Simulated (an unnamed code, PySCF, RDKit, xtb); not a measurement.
# CH4GaS: from the formula to a structure, part 2 of 2

Only the formula CH4GaS is given (odd number of electrons). Aim: find the structure of lowest free energy at 400 K, then its properties.

xtb, the unnamed code and PySCF; isolated molecules. Earlier steps stand in the parts before.

**11. c221a at MP2/def2-TZVPP**

The input, input.yaml:

```yaml
basis:
  gaussian:
    orbitals: def2-TZVPP
crystal:
  periodic: [false, false, false]
  atoms:
    - {symbol: C, position_ang: [0.346628, 0.291001, -0.072322]}
    - {symbol: Ga, position_ang: [-1.104499, -1.045520, 0.234092]}
    - {symbol: S, position_ang: [-3.144907, -0.251531, 0.722249]}
    - {symbol: H, position_ang: [1.317887, -0.185551, -0.260400]}
    - {symbol: H, position_ang: [0.069637, 0.910890, -0.940017]}
    - {symbol: H, position_ang: [0.420210, 0.936558, 0.817423]}
    - {symbol: H, position_ang: [-2.757907, 1.044729, 0.668845]}
correlation:
  method: mp2
  frozen_orbitals: {S: 5, C: 1, Ga: 9, H: 0}
magnetization:
  spin_polarized: true
  initial_magnetization: 1
```

Launch:

```console
$ dft run input.yaml --threads 2 --pin off --max-ram 4350MiB --events-out events.jsonl --progress --plain --runs-dir runs
```

The program printed:

```text
Warning: RAYON_NUM_THREADS=2 ignored (pool sized by the plan → 2); use --threads N
Functional definition: HF
  name "HF"
  exchange = exact_x
  correlation = 0
1045 factors; integrals over basis functions are off by at most 1.0e-3 eV
mean field evaluation 1: about -64243.7687 eV, gradient 2.0e1 eV
mean field evaluation 2: about -64243.7729 eV, gradient 2.0e1 eV
mean field evaluation 4: about -64246.5403 eV, gradient 2.8e0 eV
mean field evaluation 8: about -64246.6632 eV, gradient 2.3e-1 eV
mean field -64246.66483205 eV, -2361.0213846242 hartree, gradient 3.1e-6 eV, S^2 0.757644; 0 other end points of the search recorded, 0 dependent functions left out
15 core orbitals not correlated: weight in the atoms' cores, before any rotation towards them, 1.000 or more for the frozen orbitals, at most 0.000 for the correlated occupied ones
reference -64246.66483205 eV, -2361.0213846242 hartree; 14, 13 occupied and 148, 149 virtual orbitals, 1045 factors
second order -15.30088373 eV of doubles, -0.00000000 eV of singles
Total energy: -64261.96571578 eV, -2361.5836817299 hartree
```

Wall time 3.6 s (2 threads of Arm Neoverse V2, shared host).

**12. c998a at CCSD(T)/def2-SVP**

The input, input.yaml:

```yaml
crystal:
  periodic: [false, false, false]
  atoms:
    - symbol: C
      position_ang: [-0.391376, 1.055052, -0.290001]
    - symbol: Ga
      position_ang: [-1.816200, -1.393067, 1.125785]
    - symbol: S
      position_ang: [-2.106346, 0.536844, 0.072946]
    - symbol: H
      position_ang: [-0.201823, 2.024102, 0.192053]
    - symbol: H
      position_ang: [0.343672, 0.324490, 0.076933]
    - symbol: H
      position_ang: [-0.274069, 1.163163, -1.377165]
    - symbol: H
      position_ang: [-0.296476, -1.863052, 1.316722]
basis:
  gaussian: {orbitals: def2-SVP}
magnetization: {spin_polarized: true, initial_magnetization: 1}
correlation: {method: ccsd_t, frozen_orbitals: {S: 5, C: 1, Ga: 9, H: 0}}
scf: {omitted_lower_state_checks: [cluster_reference]}
```

Launch:

```console
$ dft run input.yaml --threads 2 --pin off --max-ram 4350MiB --events-out events.jsonl --progress --plain --runs-dir runs
```

The program printed, shortened:

```text
Warning: RAYON_NUM_THREADS=2 ignored (pool sized by the plan → 2); use --threads N
Functional definition: HF
  name "HF"
[...]
837 factors; integrals over basis functions are off by at most 9.7e-4 eV
[...]
mean field -64234.34276367 eV, -2360.5685569635 hartree, gradient 1.8e-6 eV, S^2 0.756512; 0 other end points of the search recorded, 0 dependent functions left out
15 core orbitals not correlated: weight in the atoms' cores, before any rotation towards them, 1.000 or more for the frozen orbitals, at most 0.000 for the correlated occupied ones
reference -64234.34276367 eV, -2360.5685569635 hartree; 14, 13 occupied and 55, 56 virtual orbitals, 837 factors
second order -12.82179760 eV of doubles, -0.00000000 eV of singles
cycle   1  -13.00037455 eV  change   -1.8e-1 eV  update   9.8e-2
[...]
cycle  10  -13.55000389 eV  change    1.1e-5 eV  update   1.9e-5
perturbative correction -0.45673994 eV, -0.0167848831 hartree
Total energy: -64248.34950750 eV, -2361.0832953052 hartree
Checks for a lower state left out: cluster_reference
```

Wall time 8.1 s (2 threads of Arm Neoverse V2, shared host).

**13. Putting it together**

Energies in kcal/mol from c221a; G adds the thermal terms to the CCSD(T)/def2-SVP + MP2/def2-TZVPP - MP2/def2-SVP energy. The columns left of the relaxed level are at the tight-binding geometries.

| label | SMILES | spin | GFN2-xTB | HF/STO-3G | r2SCAN-D4/def2-SVP | PBE0-D3(BJ)/def2-SVP | HF/def2-SVP | MP2/def2-SVP | CCSD(T)/def2-SVP + MP2/def2-TZVPP - MP2/def2-SVP | G | share at equilibrium | T1 |
| --- | --- | --- | --- | --- | --- | --- | --- | --- | --- | --- | --- | --- |
| c221a | [CH3][Ga][SH] | doublet | 0.0 | 0.0 | 0.0 | 0.0 | 0.0 | 0.0 | 0.0 | 0.0 | 100.0 % | 0.013 |
| c998a | C[S][GaH] | doublet | 3.5 | 24.6 | 20.2 | 12.4 | 13.0 | 13.6 | 13.7 | 14.9 | < 0.1 % | 0.014 |

Lowest found: c221a, `[CH3][Ga][SH]`, a doublet of point group C1. Bond lengths: C1–Ga2 1.996 Å, Ga2–S3 2.243 Å, C1–H4 1.098 Å, C1–H5 1.102 Å, C1–H6 1.102 Å, S3–H7 1.354 Å. Angles: C1–Ga2–S3 117.2°, Ga2–C1–H4 112.3°, Ga2–C1–H5 108.3°, Ga2–C1–H6 108.5°, Ga2–S3–H7 94.0°, H4–C1–H5 109.4°, H4–C1–H6 109.5°, H5–C1–H6 108.9°.

```xyz
7

C     0.3466    0.2910   -0.0723
Ga   -1.1045   -1.0455    0.2341
S    -3.1449   -0.2515    0.7222
H     1.3179   -0.1856   -0.2604
H     0.0696    0.9109   -0.9400
H     0.4202    0.9366    0.8174
H    -2.7579    1.0447    0.6688
```

**14. Density, orbitals and dipole (PBE0/def2-TZVPD)**

The input, input.yaml:

```yaml
crystal:
  periodic: [false, false, false]
  atoms:
    - {symbol: C, position_ang: [0.346628, 0.291001, -0.072322]}
    - {symbol: Ga, position_ang: [-1.104499, -1.045520, 0.234092]}
    - {symbol: S, position_ang: [-3.144907, -0.251531, 0.722249]}
    - {symbol: H, position_ang: [1.317887, -0.185551, -0.260400]}
    - {symbol: H, position_ang: [0.069637, 0.910890, -0.940017]}
    - {symbol: H, position_ang: [0.420210, 0.936558, 0.817423]}
    - {symbol: H, position_ang: [-2.757907, 1.044729, 0.668845]}
basis:
  gaussian: {orbitals: def2-TZVPD}
total_charge: 0
magnetization: {spin_polarized: true, initial_magnetization: 1}
hamiltonian: {xc: pbe0}
output: {forces: true, orbitals: {seedname: orbitals}}
```

Launch:

```console
$ dft run input.yaml --threads 2 --pin off --max-ram 4350MiB --events-out events.jsonl --progress --plain --runs-dir runs
```

The program printed, shortened:

```text
Warning: RAYON_NUM_THREADS=2 ignored (pool sized by the plan → 2); use --threads N
Functional definition: PBE0
  name "PBE0"
[...]
1117 factors; their error is unknown
[...]
mean field -64304.58370704 eV, -2363.1498640213 hartree, gradient 4.7e-5 eV, S^2 0.753073; 0 other end points of the search recorded, 0 dependent functions left out
[...]
reference -64304.58375215 eV, -2363.1498656791 hartree; 29, 28 occupied and 144, 145 virtual orbitals, 1117 factors
Total energy: -64304.58375215 eV, -2363.1498656791 hartree
Atom 0 at     0.346628     0.291001    -0.072322 Å, force     0.233530     0.181221    -0.049410 eV/Å
Atom 1 at    -1.104499    -1.045520     0.234092 Å, force    -0.009163     0.060772     0.003134 eV/Å
Atom 2 at    -3.144907    -0.251531     0.722249 Å, force     0.052807     0.167906    -0.006555 eV/Å
Atom 3 at     1.317887    -0.185551    -0.260400 Å, force    -0.267875     0.126427     0.051916 eV/Å
Atom 4 at     0.069637     0.910890    -0.940017 Å, force     0.064502    -0.164727     0.221045 eV/Å
Atom 5 at     0.420210     0.936558     0.817423 Å, force    -0.023690    -0.172885    -0.225162 eV/Å
Atom 6 at    -2.757907     1.044729     0.668845 Å, force    -0.050111    -0.198714     0.005031 eV/Å
Dipole moment:     0.402173     0.112121    -0.089758 e Å
```

Run time: 6.9 s. Hardware: 2 threads of Arm Neoverse V2, shared host; peak memory 0.54 GiB.

**15. Frequencies after a tight-binding relaxation (GFN2-xTB)**

The input, start.xyz:

```xyz
7
c221a
C      0.346628     0.291001    -0.072322
Ga    -1.104499    -1.045520     0.234092
S     -3.144907    -0.251531     0.722249
H      1.317887    -0.185551    -0.260400
H      0.069637     0.910890    -0.940017
H      0.420210     0.936558     0.817423
H     -2.757907     1.044729     0.668845
```

Launch:

```console
$ xtb start.xyz --gfn 2 --ohess tight --uhf 1
```

The program printed, shortened:

```text
* xtb version 6.7.1
[...]
          :  # basis functions                  28          :
[...]
          :  # electrons                        17          :
[...]
          :  Hamiltonian                  GFN2-xTB          :
[...]
          :  net charge                          0          :
          :  unpaired electrons                  1          :
[...]
   *** convergence criteria satisfied after 12 iterations ***
[...]
   *** GEOMETRY OPTIMIZATION CONVERGED AFTER 7 ITERATIONS ***
[...]
   *** convergence criteria satisfied after 3 iterations ***
[...]
         ::                     SUMMARY                     ::
         :::::::::::::::::::::::::::::::::::::::::::::::::::::
         :: total energy              -8.603046329755 Eh    ::
         :: gradient norm              0.000044538836 Eh/a0 ::
         :: HOMO-LUMO gap              4.107111207605 eV    ::
         ::.................................................::
         :: SCC energy                -8.666936055998 Eh    ::
         :: -> isotropic ES            0.014017851793 Eh    ::
         :: -> anisotropic ES          0.001864997969 Eh    ::
         :: -> anisotropic XC          0.003852930943 Eh    ::
         :: -> dispersion             -0.003170406468 Eh    ::
         :: repulsion energy           0.063889726244 Eh    ::
         :: add. restraining           0.000000000000 Eh    ::
         :: total charge               0.000000000000 e     ::
         :::::::::::::::::::::::::::::::::::::::::::::::::::::
[...]
         9        1.0000           -0.3335854              -9.0773 (HOMO)
        10                         -0.1826519              -4.9702 (LUMO)
[...]
     #   Z          covCN         q      C6AA      α(0)
     1   6          3.573    -0.193    25.223     7.303
     2  31          1.643     0.236   216.066    33.182
     3  16          1.767    -0.375   157.527    21.126
     4   1          0.925     0.056     2.247     2.344
     5   1          0.924     0.053     2.280     2.361
     6   1          0.924     0.053     2.282     2.362
     7   1          0.923     0.170     1.262     1.757
[...]
          | TOTAL ENERGY               -8.603046329754 Eh   |
          | TOTAL ENTHALPY             -8.555061580718 Eh   |
          | TOTAL FREE ENERGY          -8.593979469933 Eh   |
          | GRADIENT NORM               0.000044536837 Eh/α |
[...]
```

**16. Electronic excitations (TD-B3LYP/def2-SVPD)**

The input, job.py:

```python
from pyscf import gto, dft, tdscf

system = gto.Mole()
system.atom = '''
C    0.346628   0.291001  -0.072322
Ga  -1.104499  -1.045520   0.234092
S   -3.144907  -0.251531   0.722249
H    1.317887  -0.185551  -0.260400
H    0.069637   0.910890  -0.940017
H    0.420210   0.936558   0.817423
H   -2.757907   1.044729   0.668845
'''
system.max_memory = 3100
system.spin = 1
system.basis = 'def2-svpd'
system.verbose = 3
system.build()

mf = dft.UKS(system)
mf.xc = 'b3lyp'
mf = mf.density_fit(auxbasis='def2-universal-jkfit')
mf.max_cycle = 100
mf.grids.level = 2
mf.kernel()
if not mf.converged:
    mf = mf.newton().run(mf.mo_coeff, mf.mo_occ)

etot = mf.e_tot
print(f'total energy: {etot:.8f} hartree')

td = tdscf.TDA(mf)
td.nstates = 5
td.kernel()
td.analyze()
roots = td.e * 27.211386
osc = td.oscillator_strength()
print('state   eV      nm      f')
for i, (w, f) in enumerate(zip(roots, osc), 1):
    print('%3d %9.4f %8.1f %9.5f' % (i, w, 1239.842 / w, f))
```

Launch:

```console
$ OMP_NUM_THREADS=2 python job.py
```

The program printed:

```text
WARN: HOMO -0.167894995729647 >= LUMO -0.167894995729646

converged SCF energy = -2363.23980607388  <S^2> = 0.75227996  2S+1 = 2.0022787
total energy: -2363.23980607 hartree
Excitation energies (eV)
[2.72855437 3.01077651 3.60628318 4.42757996 4.58712647]

** Excitation energies and oscillator strengths **
state   eV      nm      f
  1    2.7286    454.4   0.01634
  2    3.0108    411.8   0.01256
  3    3.6063    343.8   0.02998
  4    4.4276    280.0   0.00155
  5    4.5871    270.3   0.00710
```

The roots found:

| excited state | energy (eV) | strength |
| --- | --- | --- |
| 1 | 2.729 | 0.0163 |
| 2 | 3.011 | 0.0126 |
| 3 | 3.606 | 0.0300 |
| 4 | 4.428 | 0.0015 |
| 5 | 4.587 | 0.0071 |

**17. The cation at the same geometry (PBE0/def2-TZVPD)**

input.yaml, as its differences from that of step 14:

```diff
@@ -11,6 +11,6 @@
 basis:
-  gaussian: {orbitals: def2-TZVPD}
-total_charge: 0
-magnetization: {spin_polarized: true, initial_magnetization: 1}
-hamiltonian: {xc: pbe0}
-output: {forces: true, orbitals: {seedname: orbitals}}
+  gaussian:
+    orbitals: def2-TZVPD
+total_charge: 1
+hamiltonian:
+  xc: {name: PBE0}
```

Launch:

```console
$ dft run input.yaml --threads 2 --pin off --max-ram 4350MiB --events-out events.jsonl --progress --plain --runs-dir runs
```

The program printed:

```text
Warning: RAYON_NUM_THREADS=2 ignored (pool sized by the plan → 2); use --threads N
Functional definition: PBE0
  name "PBE0"
  parameter a = 0.25
  parameter kappa = 0.804
  parameter beta = 0.06672455060314922
  exchange = (1 - a)*pbe_x(kappa = kappa, mu = beta*pi^2/3) + a*exact_x
  correlation = pbe_c(beta = beta)
1117 factors; their error is unknown
mean field evaluation 1: about -64283.1650 eV, gradient 7.5e1 eV
mean field evaluation 2: about -64263.0921 eV, gradient 1.0e2 eV
mean field evaluation 4: about -64296.5348 eV, gradient 7.7e0 eV
mean field evaluation 8: about -64296.6394 eV, gradient 8.4e-2 eV
mean field evaluation 16: about -64296.8286 eV, gradient 3.8e-5 eV
mean field -64296.82856349 eV, -2362.8648677525 hartree, gradient 3.8e-5 eV, S^2 0.000000; 0 other end points of the search recorded, 0 dependent functions left out
reference -64296.82859683 eV, -2362.8648689779 hartree; 28, 28 occupied and 145, 145 virtual orbitals, 1117 factors
Total energy: -64296.82859683 eV, -2362.8648689779 hartree
```

Run time: 2.9 s. Hardware: 2 threads of Arm Neoverse V2, shared host.

Difference from the parent: 7.76 eV. Only this spin of the product was run; a higher spin can lie lower.

**18. The anion at the same geometry (PBE0/def2-TZVPD)**

input.yaml, as its differences from that of step 17:

```diff
@@ -11,6 +11,5 @@
 basis:
-  gaussian:
-    orbitals: def2-TZVPD
-total_charge: 1
-hamiltonian:
-  xc: {name: PBE0}
+  gaussian: {orbitals: def2-TZVPD}
+total_charge: -1
+hamiltonian: {xc: pbe0}
+scf: {lower_state_search: off}
```

Launch:

```console
$ dft run input.yaml --threads 2 --pin off --max-ram 4350MiB --events-out events.jsonl --progress --plain --runs-dir runs
```

The program printed, shortened:

```text
Warning: RAYON_NUM_THREADS=2 ignored (pool sized by the plan → 2); use --threads N
Functional definition: PBE0
  name "PBE0"
[...]
1117 factors; their error is unknown
[...]
mean field -64305.65547959 eV, -2363.1892509363 hartree, gradient 3.5e-6 eV, S^2 0.000000; 0 other end points of the search recorded, 0 dependent functions left out
reference -64305.65551412 eV, -2363.1892522050 hartree; 29, 29 occupied and 144, 144 virtual orbitals, 1117 factors
Total energy: -64305.65551412 eV, -2363.1892522050 hartree
Checks for a lower state left out: stability, starts, cluster_reference, orbital_swaps, neighbouring_geometries, increment
```

It took 2.1 s on 2 threads of Arm Neoverse V2, shared host.

Parent less the species with the added electron: 1.07 eV.

**19. The quartet at the same geometry (PBE0/def2-TZVPD)**

input.yaml, as its differences from that of step 18:

```diff
@@ -11,5 +11,8 @@
 basis:
-  gaussian: {orbitals: def2-TZVPD}
-total_charge: -1
-hamiltonian: {xc: pbe0}
-scf: {lower_state_search: off}
+  gaussian:
+    orbitals: def2-TZVPD
+magnetization:
+  spin_polarized: true
+  initial_magnetization: 3
+hamiltonian:
+  xc: pbe0
```

Launch:

```console
$ dft run input.yaml --threads 2 --pin off --max-ram 4350MiB --events-out events.jsonl --progress --plain --runs-dir runs
```

The program printed:

```text
Warning: RAYON_NUM_THREADS=2 ignored (pool sized by the plan → 2); use --threads N
Functional definition: PBE0
  name "PBE0"
  parameter a = 0.25
  parameter kappa = 0.804
  parameter beta = 0.06672455060314922
  exchange = (1 - a)*pbe_x(kappa = kappa, mu = beta*pi^2/3) + a*exact_x
  correlation = pbe_c(beta = beta)
1117 factors; their error is unknown
mean field evaluation 1: about -64291.8667 eV, gradient 4.0e1 eV
mean field evaluation 2: about -64263.7113 eV, gradient 6.8e1 eV
mean field evaluation 4: about -64299.6931 eV, gradient 6.7e0 eV
mean field evaluation 8: about -64299.8319 eV, gradient 1.5e-1 eV
mean field evaluation 16: about -64300.0199 eV, gradient 7.1e-4 eV
mean field evaluation 32: about -64300.0199 eV, gradient 2.3e-5 eV
mean field -64300.01987322 eV, -2362.9821462219 hartree, gradient 1.0e-5 eV, S^2 3.757928; 4 other end points of the search recorded, 0 dependent functions left out
reference -64300.01992437 eV, -2362.9821481018 hartree; 30, 27 occupied and 143, 146 virtual orbitals, 1117 factors
Total energy: -64300.01992437 eV, -2362.9821481018 hartree
```

Run time: 18 s. Hardware: 2 threads of Arm Neoverse V2, shared host; peak memory 0.79 GiB.

It lies 4.56 eV above the doublet.

**20. Stability of the SCF solution (PBE0/def2-SVP)**

The input, geometry.xyz:

```xyz
7
CH4GaS
C      0.346628     0.291001    -0.072322
Ga    -1.104499    -1.045520     0.234092
S     -3.144907    -0.251531     0.722249
H      1.317887    -0.185551    -0.260400
H      0.069637     0.910890    -0.940017
H      0.420210     0.936558     0.817423
H     -2.757907     1.044729     0.668845
```

The input, input.py:

```python
# [CH3][Ga][SH]
from pyscf import gto, dft

mol = gto.M(
    atom='geometry.xyz',
    charge=0,
    basis='def2-svp',
    max_memory=3100,
    verbose=3,
    spin=1,
)

myscf = dft.UKS(mol, xc='pbe0')
myscf = myscf.density_fit(auxbasis='def2-universal-jkfit')
myscf.max_cycle = 100
myscf.grids.level = 3
myscf.kernel()
if not myscf.converged:
    myscf = myscf.newton().run(myscf.mo_coeff, myscf.mo_occ)

e_tot = myscf.e_tot
print('E = %.10f Eh' % e_tot)
mo_i, mo_e, stable_i, stable_e = myscf.stability(internal=True, external=True, return_status=True)
print('stable: internal', stable_i, 'external', stable_e)
```

Launch:

```console
$ OMP_NUM_THREADS=2 python input.py
```

The program printed:

```text
WARN: HOMO -0.16425903255378 >= LUMO -0.164259032553784

converged SCF energy = -2362.71943281404  <S^2> = 0.75271354  2S+1 = 2.0027117
E = -2362.7194328140 Eh
<class 'pyscf.df.df_jk.DFUKS'> wavefunction is stable in the internal stability analysis
<class 'pyscf.df.df_jk.DFUKS'> wavefunction is stable in the real -> complex stability analysis
<class 'pyscf.df.df_jk.DFUKS'> wavefunction has an UHF/UKS -> GHF/GKS instability
stable: internal True external False
```

The stability test raises a flag; for an open shell a flag towards a general spinor solution can be the free rotation of the spin.

**21. Results**

What follows sums up all 2 parts.

| quantity | value |
| --- | --- |
| lowest structure found | [CH3][Ga][SH], doublet, C1 |
| next finalist | C[S][GaH], doublet, 14.9 kcal/mol higher in G |
| share at equilibrium, among the finalists | 100.0 % |
| funnel | 39 starts, 18 minima at GFN2-xTB, 5 screening runs, 3 rescued, 3 relaxed, 2 ranked |
| harmonic wavenumbers, lowest and highest (PBE0-D3(BJ)/def2-SVP) | 34 and 3193 cm⁻¹ |
| rotational constants, same geometry | 0.4684, 0.1024, 0.08544 cm⁻¹ |
| dipole moment (PBE0/def2-TZVPD) | 2.05 D |
| HOMO energy (highest over α and β) (PBE0/def2-TZVPD) | -5.73 eV |
| LUMO energy (lowest over α and β) (PBE0/def2-TZVPD) | -2.66 eV |
| lowest excitation (TD-B3LYP/def2-SVPD) | 2.73 eV (f = 0.016) |
| strongest of the states computed, same level | 3.61 eV (f = 0.030) |
| vertical ionisation energy (to the singlet cation) | 7.76 eV |
| vertical electron affinity | 1.07 eV |
| vertical quartet less doublet | +4.56 eV |

In words: The lowest structure found is `[CH3][Ga][SH]`. Among the finalists first place is clear (14.9 kcal/mol); structures outside the list aren't covered. GFN2-xTB, HF/STO-3G, r2SCAN-D4/def2-SVP, PBE0-D3(BJ)/def2-SVP, HF/def2-SVP and MP2/def2-SVP already put its bonding pattern lowest among the structures in one piece. The stability test raises a flag; for an open shell a flag towards a general spinor solution can be the free rotation of the spin. The search is not exhaustive (a finite list of starts, one conformer a finalist), so a lower isomer can't be ruled out. Patterns outside the rules of the enumeration were met only by chance.
